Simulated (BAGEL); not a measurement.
**GeF2 (SMILES [F][Ge][F]) at RI-MP2/def2-SV(P) (density fitting with svp-jkfit, cc-pvtz-ri for correlation)**

What is the energy change on altering one bond length of GeF2 at RI-MP2/def2-SV(P) (density fitting with svp-jkfit, cc-pvtz-ri for correlation)? 

The results are computed with BAGEL 1.2.2.

2 further runs of the same task are left out: 1 that didn't finish, 1 set aside as unsound or not needed.

### Step 1. The system as given

The species is GeF2 (3 atoms), meant as a singlet with charge 0. As SMILES, `[F][Ge][F]`. The coordinates come from a PBE0-D4/def2-TZVP relaxation.

Bond lengths: F1–Ge2 1.745 Å, Ge2–F3 1.745 Å. Angles: F1–Ge2–F3 97.2°.

### Step 2. Energy and gradient at RI-MP2/def2-SV(P) (density fitting with svp-jkfit, cc-pvtz-ri for correlation)

Contents of input.json:

```json
{ "bagel" : [

{
  "title" : "molecule",
  "basis" : "def2-sv_p_.json",
  "df_basis" : "svp-jkfit",
  "angstrom" : false,
  "geometry" : [
    { "atom" : "F", "xyz" : [    -1.27726589,    -2.08210024,    -0.94013875 ] },
    { "atom" : "Ge", "xyz" : [     1.20470040,    -0.55784715,     0.60509031 ] },
    { "atom" : "F", "xyz" : [     0.05215644,     2.51730417,     0.31010406 ] }
  ]
},

{
  "title" : "force",
  "method" : [
    {
      "title" : "mp2",
      "ncore" : 11,
      "aux_basis" : "cc-pvtz-ri"
    }
  ]
}

]}
```

The basis set def2-SV(P) is read from a file made from the Basis Set Exchange's data (not shown).

On the command line:

```console
$ BAGEL_NUM_THREADS=1 BAGEL input.json > input.out
```

Output:

```text
* using 1 threads per process

  ===============================================================
  ===============================================================

  *** Geometry ***

  { "atom" : "F", "xyz" : [     -1.277266,     -2.082100,     -0.940139 ] },
  { "atom" : "Ge", "xyz" : [      1.204700,     -0.557847,      0.605090 ] },
  { "atom" : "F", "xyz" : [      0.052156,      2.517304,      0.310104 ] },

  Number of auxiliary basis functions:      420

  Since a DF basis is specified, we compute 2- and 3-index integrals:
    o Being stored without compression. Storage requirement is 0.012 GB

  Number of basis functions:       60
  Number of electrons      :       50

    * METHOD: MOLECULE                             0.09

  The gradients will be computed analytically.

  *** RHF ***

  === Nuclear Repulsion ===
   191.0627177567

      * DIIS with orbital gradients will be used.

  === RHF iteration (def2-sv_p_.json) ===
      0      -2273.63694842          0.02798667           0.03
      1      -2273.76297338          0.02178326           0.02
      2      -2273.88607131          0.00116835           0.03
      3      -2273.88702625          0.00050514           0.03
      4      -2273.88714464          0.00015290           0.03
      5      -2273.88716479          0.00003309           0.03
      6      -2273.88716569          0.00000619           0.02
      7      -2273.88716572          0.00000151           0.02
      8      -2273.88716572          0.00000044           0.02
      9      -2273.88716572          0.00000011           0.02
     10      -2273.88716572          0.00000004           0.02
     11      -2273.88716572          0.00000001           0.02
     12      -2273.88716572          0.00000000           0.02
    * SCF iteration converged.

    * Permanent dipole moment:
           (   -0.905130,     0.386321,    -0.458273) a.u.

  === DF-MP2 calculation ===

    * freezing 11 orbitals
  Number of auxiliary basis functions:      328

  Since a DF basis is specified, we compute 2- and 3-index integrals:
    o Being stored without compression. Storage requirement is 0.009 GB

  Number of basis functions:       60
  Number of electrons      :       50

      MP2 correlation energy:   -0.5812462576

    * Permanent dipole moment: MP2 unrelaxed
           (   -0.870971,     0.371743,    -0.440978) a.u.

  === Z-vector iteration ===

      0     0.00109500994831           0.01
      1     0.00017875781352           0.01
      2     0.00007156042288           0.01
      3     0.00002331559875           0.01
      4     0.00000664167784           0.01
      5     0.00000106109559           0.01
      6     0.00000012987307           0.01
      7     0.00000002312912           0.01
      8     0.00000000448025           0.01

    * Permanent dipole moment: MP2 relaxed
           (   -0.744881,     0.317931,    -0.377137) a.u.

  * Nuclear energy gradient

    o Atom   0
        x          0.0000299173
        y          0.0005791825
        z          0.0000812700
    o Atom   1
        x          0.0002550039
        y         -0.0001317063
        z          0.0001265558
    o Atom   2
        x         -0.0002849213
        y         -0.0004474762
        z         -0.0002078258

    * METHOD: FORCE                                1.50

  ===============================================================
```

It took 1.9 s on 1 thread of Intel Xeon 6975P-C (Granite Rapids), shared host; peak memory 0.22 GiB.

### Step 3. The distorted shape, same level

Contents of mp2.json:

```json
{ "bagel": [

{
  "title": "molecule",
  "basis": "def2-sv_p_.json",
  "df_basis": "svp-jkfit",
  "angstrom": false,
  "geometry": [
    { "atom": "F", "xyz": [    -2.51829250,    -2.84425325,    -1.71277973 ] },
    { "atom": "Ge", "xyz": [     1.20470040,    -0.55784715,     0.60509031 ] },
    { "atom": "F", "xyz": [     0.05215644,     2.51730417,     0.31010406 ] }
  ]
},

{
  "title": "force",
  "method": [
    {
      "title": "mp2",
      "ncore": 11,
      "aux_basis": "cc-pvtz-ri"
    }
  ]
}

]}
```

The basis set def2-SV(P) is read from a file made from the Basis Set Exchange's data (not shown).

On the command line:

```console
$ BAGEL_NUM_THREADS=1 BAGEL mp2.json > mp2.out
```

Output:

```text
* using 1 threads per process

  ===============================================================
  ===============================================================

  *** Geometry ***

  { "atom" : "F", "xyz" : [     -2.518292,     -2.844253,     -1.712780 ] },
  { "atom" : "Ge", "xyz" : [      1.204700,     -0.557847,      0.605090 ] },
  { "atom" : "F", "xyz" : [      0.052156,      2.517304,      0.310104 ] },

  Number of auxiliary basis functions:      420

  Since a DF basis is specified, we compute 2- and 3-index integrals:
    o Being stored without compression. Storage requirement is 0.012 GB

  Number of basis functions:       60
  Number of electrons      :       50

    * METHOD: MOLECULE                             0.11

  The gradients will be computed analytically.

  *** RHF ***

  === Nuclear Repulsion ===
   158.4734717596

      * DIIS with orbital gradients will be used.

  === RHF iteration (def2-sv_p_.json) ===
      0      -2273.43036824          0.02924932           0.03
      1      -2273.34452833          0.03744270           0.02
      2      -2273.75274876          0.00442880           0.03
[... 15 lines of this table left out ...]
     18      -2273.76175927          0.00000000           0.02
    * SCF iteration converged.

    * Permanent dipole moment:
           (   -2.553197,    -0.621524,    -1.483852) a.u.

  === DF-MP2 calculation ===

    * freezing 11 orbitals
  Number of auxiliary basis functions:      328

  Since a DF basis is specified, we compute 2- and 3-index integrals:
    o Being stored without compression. Storage requirement is 0.009 GB

  Number of basis functions:       60
  Number of electrons      :       50

      MP2 correlation energy:   -0.5884216782

    * Permanent dipole moment: MP2 unrelaxed
           (   -2.462696,    -0.613672,    -1.432839) a.u.

  === Z-vector iteration ===

      0     0.00138169518419           0.01
      1     0.00026711601698           0.01
      2     0.00012333790480           0.01
[... 7 lines of this table left out ...]
     10     0.00000000872853           0.01

    * Permanent dipole moment: MP2 relaxed
           (   -2.001574,    -0.499286,    -1.164608) a.u.

  * Nuclear energy gradient

    o Atom   0
        x         -0.0554467184
        y         -0.0337035986
        z         -0.0344812856
    o Atom   1
        x          0.0604255431
        y          0.0215432678
        z          0.0358811247
    o Atom   2
        x         -0.0049788248
        y          0.0121603308
        z         -0.0013998391

    * METHOD: FORCE                                1.64

  ===============================================================
```

It took 2 s on 1 thread of Intel Xeon 6975P-C (Granite Rapids), shared host; peak memory 0.22 GiB.

### Step 4. Outcome

At RI-MP2/def2-SV(P) (density fitting with svp-jkfit, cc-pvtz-ri for correlation), 11 core orbitals frozen:

| quantity | value |
| --- | --- |
| first shape: total energy | -2274.46841 Eh |
| first shape: dipole moment (of the density that the program reports) | 2.27 D |
| first shape: correlation energy (11 core orbitals frozen) | -581.2 mEh |
| first shape: largest force on an atom | 0.030 eV/Å |
| distorted shape: total energy | -2274.35018 Eh |
| distorted shape: dipole moment (of the density that the program reports) | 6.02 D |
| distorted shape: correlation energy (11 core orbitals frozen) | -588.4 mEh |
| distorted shape: largest force on an atom | 3.780 eV/Å |
| energy change with the F1–Ge2 bond stretched from 1.745 to 2.617 Å | 3.217 eV |

In words: One bond (distorted shape) is far stretched, which a spin-restricted single reference describes badly; perturbation theory on it can break down and give far too much correlation. With the F1–Ge2 bond stretched from 1.745 to 2.617 Å the energy rises by 3.22 eV (74 kcal/mol). The first shape isn't relaxed at this level, so the change isn't measured from a minimum. A restricted reference can't describe the breaking bond well at this length.
